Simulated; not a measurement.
**Li3Lu: a trial structure relaxed**

Where does this trial cell of Li3Lu go when cell and atoms are let free?

Method: DFT PBE, scalar-relativistic, plane waves, PAW.

### Step 1. The structure to begin with

The structure is trigonal, space group R-3m (No. 166). Conventional cell: a = 4.995 Å, b = 4.995 Å, c = 9.077 Å, α = 90.00°, β = 90.00°, γ = 120.00°. Li (site symmetry -3m) is surrounded by 2 Li at 2.31 Å. Li (site symmetry 3m) has 1 Lu at 2.23 Å and 1 Li at 2.31 Å in its first shell of neighbours. Around Lu (site symmetry -3m) lie 2 Li at 2.23 Å.

Structure file:

```
Li Lu
1.0
     2.49770    1.44205    3.02575
    -2.49770    1.44205    3.02575
     0.00000   -2.88409    3.02575
Li Lu
3 1
Direct
  0.50000 0.50000 0.50000
  0.75403 0.75403 0.75403
  0.24597 0.24597 0.24597
  0.00000 0.00000 0.00000
```

A structure generator made this guess: random cell by space group and Wyckoff sites (R-3m, No. 166). Lengths come from tabulated atomic sizes and are only a guess.

### Step 2. Probe: one point on a coarse mesh

Input file input.yaml:

```yaml
crystal:
  lattice:
    - [2.49769739, 1.44204626, 3.02575328]
    - [-2.49769739, 1.44204626, 3.02575328]
    - [0.0, -2.88409252, 3.02575328]
  atoms:
    - { symbol: Li, position: [0.5, 0.5, 0.5] }
    - { symbol: Li, position: [0.75403143, 0.75403143, 0.75403143] }
    - { symbol: Li, position: [0.24596857, 0.24596857, 0.24596857] }
    - { symbol: Lu, position: [0.0, 0.0, 0.0] }
basis:
  ecutwfc: 420
kpoints:
  mp_grid: { grid: [6, 6, 6] }
hamiltonian:
  xc: pbe
scf:
  occupations: { method: gaussian, width: 0.1 }
  lower_state_search: "off"
output:
  forces: true
  stress: true
  eigenvalues: true
```

On the command line:

```
$ dft run input.yaml --threads 1 --pin off --max-ram 2560MiB --backend cpu --events-out ev --progress --plain --runs-dir out
```

The log of the run, shortened:

```text
Warning: RAYON_NUM_THREADS=1 ignored (pool sized by the plan → 1); use --threads N
[...]
Pseudopotentials: kind: paw
Pseudopotential: Li, paw, valence charge 3, recommended cutoff 420 eV (normal), Li.paw
Pseudopotential: Lu, paw, valence charge 25, recommended cutoff 420 eV (normal), Lu.paw
Functional definition: PBE
[...]
Crystal: 4 atoms, lattice volume = 65.389 Å³
Basis set: ecut = 420 eV, 1265 PW (Γ), exchange–correlation on 60×60×60 points (8 copies of the dense FFT grid, shifted against one another)
Bands: 21, of which v1, the nominal top of the filled ones, is band 17 counted from 1 (16 counted from 0)
Symmetry: 12 space group operations
Space group: R-3m (ITA 166), of the structure as read, at distance tolerance 4.0e-5 Å
k-points: 32 of 216
[...]
SCF iter   1: F=—  HF=-15344.085099 eV  |F-HF|=—  |Δ(HF+E_count)|=         —  Δρ=5.61e-3  dr2=2.34e-2  ethr=1.77e-3  ⟨swp⟩=5.5  Hψ=3544  notcnv=0
[...]
SCF iter   8: F=-15344.078307 eV  HF=-15344.078307 eV  |F-HF|=9.58e-9  |Δ(HF+E_count)|=   1.31e-7  Δρ=4.40e-6  dr2=1.61e-8  ethr=2.94e-10  ⟨swp⟩=8.0  Hψ=4275  notcnv=0
[...]
SCF converged after 8 iterations
Free energy (F): -15344.078307 eV
[...]
E sigma→0 (E₀):  -15344.074910 eV
Entropy (-TS):   -0.006793 eV (-1.698 meV/atom)
Fermi energy:    7.621050 eV
[...]
--- Forces (eV/Å), atoms counted from 1 ---
  atom   1  Li     0.00000000     0.00000000    -0.00000000
  atom   2  Li    -0.00000000    -0.00000000    -1.41141575
  atom   3  Li     0.00000000     0.00000000     1.41141575
  atom   4  Lu    -0.00000000     0.00000000     0.00000000
[...]
--- Stress (GPa, compression-positive) ---
        2.189544       0.000000       0.000000
       -0.000000       2.189544       0.000000
        0.000000       0.000000      25.470741
  P = ⅓ Tr σ = 9.9499 GPa (99.499 kbar)
--- Band table (eV; the first three rows and the last of 32) ---
  k-point 0: bands = ["-48.8943", "-38.5946", "-38.5890", "-37.7852", "-19.8214", "-19.4670", "-19.4670", "2.2727", "2.3092", "2.3092", "2.3806", "2.3806", "2.4159", "2.4221", "2.9272", "7.1209", "7.1209", "8.7006", "10.2838", "10.2838", "11.4953"]
[...]
```

Run time: 6.7 s. Hardware: 1 thread of Arm Neoverse N1, shared host; peak memory 0.34 GiB.

The probe gives pressure 9.9 GPa, largest force 1.41 eV/Å, gap on this mesh none (metal). A guess like this is first relaxed loosely on the coarse mesh.

### Step 3. Rough relaxation on the coarse mesh

input.yaml, as its differences from that of step 2:

```diff
@@ -23 +23,6 @@
   eigenvalues: true
+relax:
+  adjacent_minimum: "off"
+  f_tol: 0.04
+  max_steps: 70
+  cell: { stress_tol: 0.4 }
```

On the command line:

```
$ dft run input.yaml --threads 1 --pin off --max-ram 2560MiB --backend cpu --events-out ev --progress --plain --runs-dir out
```

The log of the run:

```text
Warning: RAYON_NUM_THREADS=1 ignored (pool sized by the plan → 1); use --threads N
Engine: dft, aarch64-unknown-linux-gnu
[... 4 set-up lines as earlier in the session ...]
  parameter kappa = 0.804
  parameter beta = 0.06672455060314922
  exchange = pbe_x(kappa = kappa, mu = beta*pi^2/3)
  correlation = pbe_c(beta = beta)
Crystal: 4 atoms, lattice volume = 65.389 Å³
Basis set: ecut = 420 eV, 1265 PW (Γ), exchange–correlation on 60×60×60 points (8 copies of the dense FFT grid, shifted against one another)
Bands: 21, of which v1, the nominal top of the filled ones, is band 17 counted from 1 (16 counted from 0)
[... 2 set-up lines as earlier in the session ...]
k-points: 32 of 216
Non-local potential: Li, projectors of the file, l = 0: 3, l = 1: 2, l = 2: 1
Non-local potential: Lu, projectors of the file, l = 0: 3, l = 1: 2, l = 2: 2, l = 3: 3
PAW form: soft (Blöchl's): semilocal exchange-correlation on the pseudo side does not see the compensation charge
PAW one-centre angular grid: Li, 110 points (default); XC on 64 Gauss nodes
PAW one-centre angular grid: Lu, 590 points (default); XC on 64 Gauss nodes
Initial density: superposition of atomic densities (neutral atoms: chi_scale 0, normalization atom), corrected by the library's trained network
Initial wavefunctions: pseudopotential atomic-orbital guess
Functional: x = pbe(κ = 0.804, μ = 0.2195149727645171), c = pbe(β = 0.06672455060314922)
SCF iter   1: F=—  HF=-15344.085099 eV  |F-HF|=—  |Δ(HF+E_count)|=         —  Δρ=5.61e-3  dr2=2.34e-2  ethr=1.77e-3  ⟨swp⟩=5.5  Hψ=3544  notcnv=0
preconditioner: auto → Kerker (q_TF=auto, 2.447 Å⁻¹)  [metal: Δε(μ)=0.078 eV  Ē_g=5.917 eV  σ=0.100 eV  W_gap=0.42  n_scr=14 (ndim 8)  ℏωp=20.5 eV  f_vac=0.000  D(μ)=1.41/eV (n_scr^D=6)]
SCF iter   2: F=—  HF=-15344.079772 eV  |F-HF|=—  |Δ(HF+E_count)|=   5.33e-3  Δρ=3.69e-3  dr2=1.05e-2  ethr=6.88e-5  ⟨swp⟩=2.1  Hψ=1462  notcnv=0
SCF iter   3: F=—  HF=-15344.079183 eV  |F-HF|=—  |Δ(HF+E_count)|=   5.89e-4  Δρ=1.42e-3  dr2=9.35e-4  ethr=3.08e-5  ⟨swp⟩=2.0  Hψ=1128  notcnv=0
SCF iter   4: F=—  HF=-15344.078298 eV  |F-HF|=—  |Δ(HF+E_count)|=   8.85e-4  Δρ=4.45e-4  dr2=1.46e-4  ethr=2.75e-6  ⟨swp⟩=3.1  Hψ=1776  notcnv=0
SCF iter   5: F=—  HF=-15344.078301 eV  |F-HF|=—  |Δ(HF+E_count)|=   2.96e-6  Δρ=1.73e-4  dr2=2.39e-5  ethr=4.28e-7  ⟨swp⟩=3.0  Hψ=1252  notcnv=0
SCF iter   6: F=—  HF=-15344.078306 eV  |F-HF|=—  |Δ(HF+E_count)|=   4.93e-6  Δρ=4.83e-5  dr2=1.50e-6  ethr=7.03e-8  ⟨swp⟩=2.4  Hψ=1258  notcnv=0
SCF iter   7: F=—  HF=-15344.078307 eV  |F-HF|=—  |Δ(HF+E_count)|=   1.00e-6  Δρ=1.99e-5  dr2=3.03e-7  ethr=4.41e-9  ⟨swp⟩=2.3  Hψ=1227  notcnv=0
SCF iter   8: F=-15344.078307 eV  HF=-15344.078307 eV  |F-HF|=9.59e-9  |Δ(HF+E_count)|=   1.31e-7  Δρ=4.40e-6  dr2=1.61e-8  ethr=2.94e-10  ⟨swp⟩=8.0  Hψ=4275  notcnv=0
SCF 1 converged in 8 iterations: F = -15344.078307 eV  dr2 = 1.61e-8
relax step   1: F+E_penalty+E_count = -15344.07830662 eV  Δ(F+E_penalty+E_count) = +0.000e0 eV  max|allowed force component| = 1.411e0 eV/Å  Δτ_max = 0.0000 Å  P = +9.950 GPa  Ω = 65.389 Å³  (8 SCF iters, dr2 threshold 1.00e-7 eV, accepted)
Crystal: 4 atoms, lattice volume = 69.920 Å³
Basis set: ecut = 420 eV, 1367 PW (Γ), exchange–correlation on 60×60×60 points (8 copies of the dense FFT grid, shifted against one another)
Initial density: handed on by an earlier stage of this run
Initial wavefunctions: those handed on with the density
iter 1 solved again at ethr=9.96e-5 eV; its pass at ethr=3.10e-3 eV (dr2=3.39e-2 eV) is discarded
SCF iter   1: F=—  HF=-15344.669277 eV  |F-HF|=—  |Δ(HF+E_count)|=         —  Δρ=5.53e-3  dr2=3.32e-2  ethr=9.96e-5  ⟨swp⟩=2.0  Hψ=5504  notcnv=0
preconditioner: auto → Kerker (q_TF=auto, 2.419 Å⁻¹)  [metal: Δε(μ)=0.027 eV  Ē_g=5.978 eV  σ=0.100 eV  W_gap=0.15  n_scr=14 (ndim 8)  ℏωp=19.9 eV  f_vac=0.000  D(μ)=2.72/eV (n_scr^D=20)]
SCF iter   2: F=—  HF=-15344.664480 eV  |F-HF|=—  |Δ(HF+E_count)|=   4.80e-3  Δρ=3.27e-3  dr2=1.39e-2  ethr=9.75e-5  ⟨swp⟩=2.0  Hψ=938  notcnv=0
SCF iter   3: F=—  HF=-15344.665547 eV  |F-HF|=—  |Δ(HF+E_count)|=   1.07e-3  Δρ=1.79e-3  dr2=1.71e-3  ethr=4.09e-5  ⟨swp⟩=3.0  Hψ=1468  notcnv=0
SCF iter   4: F=—  HF=-15344.661949 eV  |F-HF|=—  |Δ(HF+E_count)|=   3.60e-3  Δρ=7.10e-4  dr2=2.19e-4  ethr=5.04e-6  ⟨swp⟩=3.7  Hψ=1978  notcnv=0
SCF iter   5: F=—  HF=-15344.661890 eV  |F-HF|=—  |Δ(HF+E_count)|=   5.91e-5  Δρ=2.05e-4  dr2=4.39e-5  ethr=6.45e-7  ⟨swp⟩=2.8  Hψ=1515  notcnv=0
SCF iter   6: F=—  HF=-15344.661880 eV  |F-HF|=—  |Δ(HF+E_count)|=   1.03e-5  Δρ=9.32e-5  dr2=6.91e-6  ethr=1.29e-7  ⟨swp⟩=2.1  Hψ=1201  notcnv=0
SCF iter   7: F=—  HF=-15344.661880 eV  |F-HF|=—  |Δ(HF+E_count)|=   1.33e-7  Δρ=6.69e-5  dr2=2.68e-6  ethr=2.03e-8  ⟨swp⟩=2.2  Hψ=1009  notcnv=0
SCF iter   8: F=—  HF=-15344.661880 eV  |F-HF|=—  |Δ(HF+E_count)|=   4.04e-7  Δρ=3.63e-5  dr2=7.25e-7  ethr=7.89e-9  ⟨swp⟩=2.1  Hψ=927  notcnv=0
SCF iter   9: F=-15344.661879 eV  HF=-15344.661879 eV  |F-HF|=1.35e-8  |Δ(HF+E_count)|=   1.81e-7  Δρ=8.62e-6  dr2=4.15e-8  ethr=1.18e-9  ⟨swp⟩=8.5  Hψ=4208  notcnv=0
SCF 2 converged in 9 iterations: F = -15344.661879 eV  dr2 = 4.15e-8
relax step   2: F+E_penalty+E_count = -15344.66187937 eV  Δ(F+E_penalty+E_count) = -5.836e-1 eV  max|allowed force component| = 8.990e-1 eV/Å  Δτ_max = 0.0582 Å  P = +7.142 GPa  Ω = 69.920 Å³  energy of the carried Pulay correction = -5.587e-4 eV  (9 SCF iters, dr2 threshold 4.00e-7 eV, accepted)
Crystal: 4 atoms, lattice volume = 74.180 Å³
Basis set: ecut = 420 eV, 1457 PW (Γ), exchange–correlation on 60×60×60 points (8 copies of the dense FFT grid, shifted against one another)
iter 1 solved again at ethr=1.56e-4 eV; its pass at ethr=3.10e-3 eV (dr2=5.31e-2 eV) is discarded
SCF iter   1: F=—  HF=-15345.083214 eV  |F-HF|=—  |Δ(HF+E_count)|=         —  Δρ=6.11e-3  dr2=5.31e-2  ethr=1.56e-4  ⟨swp⟩=2.1  Hψ=5659  notcnv=0
preconditioner: auto → Kerker (q_TF=auto, 2.396 Å⁻¹)  [metal: Δε(μ)=0.012 eV  Ē_g=5.954 eV  σ=0.100 eV  W_gap=0.07  n_scr=14 (ndim 8)  ℏωp=19.3 eV  f_vac=0.000  D(μ)=3.60/eV (n_scr^D=32)]
SCF iter   2: F=—  HF=-15345.075435 eV  |F-HF|=—  |Δ(HF+E_count)|=   7.78e-3  Δρ=3.84e-3  dr2=2.41e-2  ethr=1.56e-4  ⟨swp⟩=1.9  Hψ=868  notcnv=0
SCF iter   3: F=—  HF=-15345.076822 eV  |F-HF|=—  |Δ(HF+E_count)|=   1.39e-3  Δρ=2.21e-3  dr2=2.88e-3  ethr=7.10e-5  ⟨swp⟩=3.1  Hψ=1484  notcnv=0
SCF iter   4: F=—  HF=-15345.070698 eV  |F-HF|=—  |Δ(HF+E_count)|=   6.12e-3  Δρ=8.74e-4  dr2=3.52e-4  ethr=8.47e-6  ⟨swp⟩=4.0  Hψ=2108  notcnv=0
SCF iter   5: F=—  HF=-15345.070554 eV  |F-HF|=—  |Δ(HF+E_count)|=   1.44e-4  Δρ=2.48e-4  dr2=7.30e-5  ethr=1.04e-6  ⟨swp⟩=2.6  Hψ=1412  notcnv=0
SCF iter   6: F=—  HF=-15345.070540 eV  |F-HF|=—  |Δ(HF+E_count)|=   1.39e-5  Δρ=1.30e-4  dr2=1.19e-5  ethr=2.15e-7  ⟨swp⟩=2.5  Hψ=1298  notcnv=0
SCF iter   7: F=—  HF=-15345.070541 eV  |F-HF|=—  |Δ(HF+E_count)|=   7.68e-7  Δρ=7.17e-5  dr2=3.86e-6  ethr=3.51e-8  ⟨swp⟩=2.6  Hψ=1211  notcnv=0
SCF iter   8: F=—  HF=-15345.070540 eV  |F-HF|=—  |Δ(HF+E_count)|=   1.02e-6  Δρ=2.88e-5  dr2=6.47e-7  ethr=1.14e-8  ⟨swp⟩=2.4  Hψ=1155  notcnv=0
SCF iter   9: F=-15345.070540 eV  HF=-15345.070540 eV  |F-HF|=2.50e-8  |Δ(HF+E_count)|=   1.54e-7  Δρ=8.17e-6  dr2=5.53e-8  ethr=1.18e-9  ⟨swp⟩=8.9  Hψ=4204  notcnv=0
SCF 3 converged in 9 iterations: F = -15345.070540 eV  dr2 = 5.53e-8
relax step   3: F+E_penalty+E_count = -15345.07053963 eV  Δ(F+E_penalty+E_count) = -4.087e-1 eV  max|allowed force component| = 3.984e-1 eV/Å  Δτ_max = 0.0724 Å  P = +4.948 GPa  Ω = 74.180 Å³  energy of the carried Pulay correction = -1.051e-3 eV  (9 SCF iters, dr2 threshold 4.00e-7 eV, accepted)
[... from here on, the SCF cycles and remarks between the steps are left out ...]
relax step   4: F+E_penalty+E_count = -15345.29093948 eV  Δ(F+E_penalty+E_count) = -2.204e-1 eV  max|allowed force component| = 1.425e-1 eV/Å  Δτ_max = 0.0296 Å  P = +2.819 GPa  Ω = 78.978 Å³  energy of the carried Pulay correction = -1.571e-3 eV  (9 SCF iters, dr2 threshold 4.00e-7 eV, accepted)
relax step   5: F+E_penalty+E_count = -15345.40675450 eV  Δ(F+E_penalty+E_count) = -1.158e-1 eV  max|allowed force component| = 5.604e-2 eV/Å  Δτ_max = 0.0038 Å  P = +1.367 GPa  Ω = 83.338 Å³  energy of the carried Pulay correction = -2.015e-3 eV  (7 SCF iters, dr2 threshold 4.00e-7 eV, accepted)
relax step   6: F+E_penalty+E_count = -15345.46830458 eV  Δ(F+E_penalty+E_count) = -6.155e-2 eV  max|allowed force component| = 8.504e-2 eV/Å  Δτ_max = 0.0522 Å  P = +1.059 GPa  Ω = 84.336 Å³  energy of the carried Pulay correction = -2.113e-3 eV  (6 SCF iters, dr2 threshold 4.00e-7 eV, accepted)
relax step   7: F+E_penalty+E_count = -15345.49481444 eV  Δ(F+E_penalty+E_count) = -2.651e-2 eV  max|allowed force component| = 2.797e-2 eV/Å  Δτ_max = 0.0007 Å  P = +0.011 GPa  Ω = 86.952 Å³  energy of the carried Pulay correction = -2.363e-3 eV  (7 SCF iters, dr2 threshold 4.00e-7 eV, accepted)
relax step   8: F+E_penalty+E_count = -15345.53193489 eV  Δ(F+E_penalty+E_count) = -3.712e-2 eV  max|allowed force component| = 2.688e-2 eV/Å  Δτ_max = 0.0000 Å  P = +0.603 GPa  Ω = 86.952 Å³  stress off target by 1.40e0 GPa  SCF on the basis re-selected at this cell (its energy is not comparable with the rows above)  (8 SCF iters)
relax step   9: F+E_penalty+E_count = -15345.54596440 eV  Δ(F+E_penalty+E_count) = -1.403e-2 eV  max|allowed force component| = 1.365e-2 eV/Å  Δτ_max = 0.0358 Å  P = +0.302 GPa  Ω = 88.254 Å³  energy of the carried Pulay correction = -1.310e-4 eV  (7 SCF iters, dr2 threshold 4.00e-7 eV, accepted)
relax step  10: F+E_penalty+E_count = -15345.54936087 eV  Δ(F+E_penalty+E_count) = -3.396e-3 eV  max|allowed force component| = 1.781e-3 eV/Å  Δτ_max = 0.0269 Å  P = +0.016 GPa  Ω = 89.470 Å³  energy of the carried Pulay correction = -2.560e-4 eV  (6 SCF iters, dr2 threshold 4.00e-7 eV, accepted)
iter 1 solved again at ethr=1.41e-8 eV; its pass at ethr=3.10e-3 eV (dr2=4.80e-6 eV) is discarded
SCF iter   1: F=—  HF=-15345.549589 eV  |F-HF|=—  |Δ(HF+E_count)|=         —  Δρ=1.24e-4  dr2=6.97e-7  ethr=1.41e-8  ⟨swp⟩=6.2  Hψ=6581  notcnv=0
preconditioner: auto → Kerker (q_TF=auto, 2.322 Å⁻¹)  [metal: Δε(μ)=0.042 eV  Ē_g=5.935 eV  σ=0.100 eV  W_gap=0.23  n_scr=14 (ndim 8)  ℏωp=17.6 eV  f_vac=0.000  D(μ)=3.92/eV (n_scr^D=26)]
SCF iter   2: F=—  HF=-15345.549652 eV  |F-HF|=—  |Δ(HF+E_count)|=   6.32e-5  Δρ=6.60e-5  dr2=5.07e-7  ethr=2.05e-9  ⟨swp⟩=3.7  Hψ=1654  notcnv=0
SCF iter   3: F=—  HF=-15345.549663 eV  |F-HF|=—  |Δ(HF+E_count)|=   1.13e-5  Δρ=3.84e-5  dr2=1.19e-7  ethr=1.49e-9  ⟨swp⟩=2.5  Hψ=1374  notcnv=0
SCF iter   4: F=—  HF=-15345.549668 eV  |F-HF|=—  |Δ(HF+E_count)|=   5.36e-6  Δρ=1.37e-5  dr2=2.39e-8  ethr=3.49e-10  ⟨swp⟩=2.2  Hψ=1118  notcnv=0
SCF iter   5: F=—  HF=-15345.549669 eV  |F-HF|=—  |Δ(HF+E_count)|=   6.97e-7  Δρ=3.24e-6  dr2=2.84e-9  ethr=7.04e-11  ⟨swp⟩=2.0  Hψ=1183  notcnv=0
SCF iter   6: F=-15345.549669 eV  HF=-15345.549669 eV  |F-HF|=4.09e-10  |Δ(HF+E_count)|=   3.80e-8  Δρ=5.16e-7  dr2=1.93e-10  ethr=7.53e-12  ⟨swp⟩=5.9  Hψ=3190  notcnv=0
SCF 11 converged in 6 iterations: F = -15345.549669 eV  dr2 = 1.93e-10
relax step  11: F+E_penalty+E_count = -15345.54966919 eV  Δ(F+E_penalty+E_count) = -3.083e-4 eV  max|allowed force component| = 1.646e-3 eV/Å  Δτ_max = 0.0000 Å  P = +0.018 GPa  Ω = 89.470 Å³  stress off target by 6.61e-2 GPa  SCF on the basis re-selected at this cell (its energy is not comparable with the rows above)  (6 SCF iters)
basis re-selected at this cell: Δ(F+E_penalty+E_count) = -3.083e-4 eV, ΔP = +0.001 GPa vs the last step (what re-selecting the basis moved, of the pressure what is left beyond the Pulay correction that the steps carried, after the strain that the cell walked since its last selection, with what the two solves' SCF thresholds leave and, on support functions, any second-order correction that the steps lacked; it is no measure of the basis error at this ecutwfc). This SCF's stress stands 6.61e-2 GPa from its target on what of the cell is left free (relax.cell.stress_tol is 4.00e-1 GPa) and its largest allowed force component is 1.65e-3 eV/Å (relax.f_tol is 4.00e-2 eV/Å): within both
SCF converged after 6 iterations
Free energy (F): -15345.549669 eV
Harris-Foulkes:  -15345.549669 eV  (|F-HF|=4.09e-10)
Internal energy: -15345.530066 eV  (E = F + TS)
E sigma→0 (E₀):  -15345.539868 eV
Entropy (-TS):   -0.019603 eV (-4.901 meV/atom)
Fermi energy:    5.194851 eV
--- Per-component energies (eV) ---
  E_band       = -475.444225
  E_kinetic    = 477.953936
  E_local      = -8803.065915  (includes V_loc(G=0)·N_el)
  E_nonlocal   = 478.235784
  E_hartree    = 3675.444888
  E_xc         = -246.359081
  E_vxc        = -294.413305  (∫ρ·V_xc dr)
  E_paw        = -7437.391412  (= ΣΔE_a)
  E_vpaw       = 314.955638  (= ΣTr[D̂ρ^β])
  E_aug_tail   = 0.000080  (compensation charges beyond the density's cutoff)
  E_ewald      = -3490.348345
  E_smearing   = -0.019603  (= −TS)
  E_closure    = 0.000000  (closes the sum)
  Σ components = -15345.549669   (vs F -15345.549669, Δ=0.00e0)
--- Forces (eV/Å), atoms counted from 1 ---
  atom   1  Li     0.00000000    -0.00000000     0.00000000
  atom   2  Li    -0.00000000     0.00000000     0.00164556
  atom   3  Li     0.00000000    -0.00000000    -0.00164556
  atom   4  Lu    -0.00000000     0.00000000     0.00000000
  max |Σ_I F_I| component: 5.78e-19 eV/Å
--- Stress (GPa, compression-positive) ---
       -0.006791      -0.000000       0.000000
       -0.000000      -0.006791       0.000000
        0.000000       0.000000       0.066118
  P = ⅓ Tr σ = 0.0175 GPa (0.175 kbar)
--- Band table (eV; the first three rows and the last of 32) ---
  k-point 0: bands = ["-52.1644", "-40.7823", "-40.7787", "-40.6258", "-22.7932", "-22.7916", "-22.7916", "-0.8709", "-0.8655", "-0.8655", "-0.8655", "-0.8614", "-0.8614", "-0.8609", "0.6684", "5.3105", "5.3105", "5.3317", "6.8656", "6.8656", "8.7403"]
  k-point 1: bands = ["-52.1644", "-40.7821", "-40.7789", "-40.6259", "-22.7938", "-22.7927", "-22.7919", "-0.8705", "-0.8653", "-0.8648", "-0.8648", "-0.8625", "-0.8621", "-0.8613", "0.9007", "4.9976", "5.3858", "5.4019", "6.5925", "6.5971", "8.2259"]
  k-point 2: bands = ["-52.1644", "-40.7813", "-40.7795", "-40.6260", "-22.7960", "-22.7937", "-22.7924", "-0.8698", "-0.8655", "-0.8651", "-0.8648", "-0.8626", "-0.8625", "-0.8612", "1.5488", "4.1559", "5.3391", "5.3459", "6.7231", "6.7392", "7.2059"]
  k-point 31: bands = ["-52.1644", "-40.7804", "-40.7804", "-40.6261", "-22.7988", "-22.7927", "-22.7927", "-0.8693", "-0.8665", "-0.8665", "-0.8648", "-0.8619", "-0.8619", "-0.8608", "2.1851", "3.4225", "5.2238", "5.2238", "6.8195", "7.3120", "7.3120"]
--- Relaxed structure (9 steps of the walk, 9 accepted, 2 SCFs on fresh bases) ---
  F+E_penalty+E_count = -15345.54966919 eV   max|allowed force component| = 1.646e-3 eV/Å   (the final SCF, on the basis selected at the relaxed cell)
  cell:  # Å, volume = 89.4700 Å³
    - [2.5138556952050477, 1.4513752623305078, 4.087014899523299]
    - [-2.5138556952050477, 1.4513752623305078, 4.087014899523299]
    - [-3.051928598441125e-33, -2.9027505246610152, 4.087014899523299]
  atoms:
    - { symbol: Li, position: [0.5, 0.5, 0.5] }
    - { symbol: Li, position: [0.7493944515231323, 0.7493944515231323, 0.7493944515231322] }
    - { symbol: Li, position: [0.2506055484768677, 0.2506055484768677, 0.25060554847686767] }
    - { symbol: Lu, position: [-2.657574946956951e-19, -2.657574946956953e-19, -2.6575749469569533e-19] }
```

It took 1.7 min on 1 thread of Arm Neoverse N1, shared host; peak memory 0.39 GiB.

Step by step:

| step | energy from step 1 (eV/cell) | largest force component (eV/Å) | pressure (GPa) | volume (Å³) |
| --- | --- | --- | --- | --- |
| 1 | 0.0000 | 1.4114 | 9.95 | 65.39 |
| 2 | -0.5836 | 0.8990 | 7.14 | 69.92 |
| 3 | -0.9922 | 0.3984 | 4.95 | 74.18 |
| 4 | -1.2126 | 0.1425 | 2.82 | 78.98 |
| 5 | -1.3284 | 0.0560 | 1.37 | 83.34 |
| 6 | -1.3900 | 0.0850 | 1.06 | 84.34 |
| 7 | -1.4165 | 0.0280 | 0.01 | 86.95 |
| 8 | -1.4536 | 0.0269 | 0.60 | 86.95 |
| 9 | -1.4677 | 0.0137 | 0.30 | 88.25 |
| 10 | -1.4711 | 0.0018 | 0.02 | 89.47 |
| 11 | -1.4714 | 0.0016 | 0.02 | 89.47 |

Step 1 is the start. Steps 8, 11 each repeat the geometry before them on a plane-wave basis chosen anew, so the energy can jump there without any move.

Lengths and angles in the start's conventional setting:

|  | before | after | change |
| --- | --- | --- | --- |
| a (Å) | 4.995 | 5.028 | +0.6 % |
| b (Å) | 4.995 | 5.028 | +0.6 % |
| c (Å) | 9.077 | 12.261 | +35.1 % |
| volume (Å³/atom) | 16.35 | 22.37 | +36.8 % |
| shortest distance (Å) | 2.233 | 3.058 | +37.0 % |
| space group (0.01 Å) | R-3m | R-3m | same |

The run keeps the 12 symmetry operations of the start, so it could not have lowered the symmetry.

(Continued in part 2 of 2.)
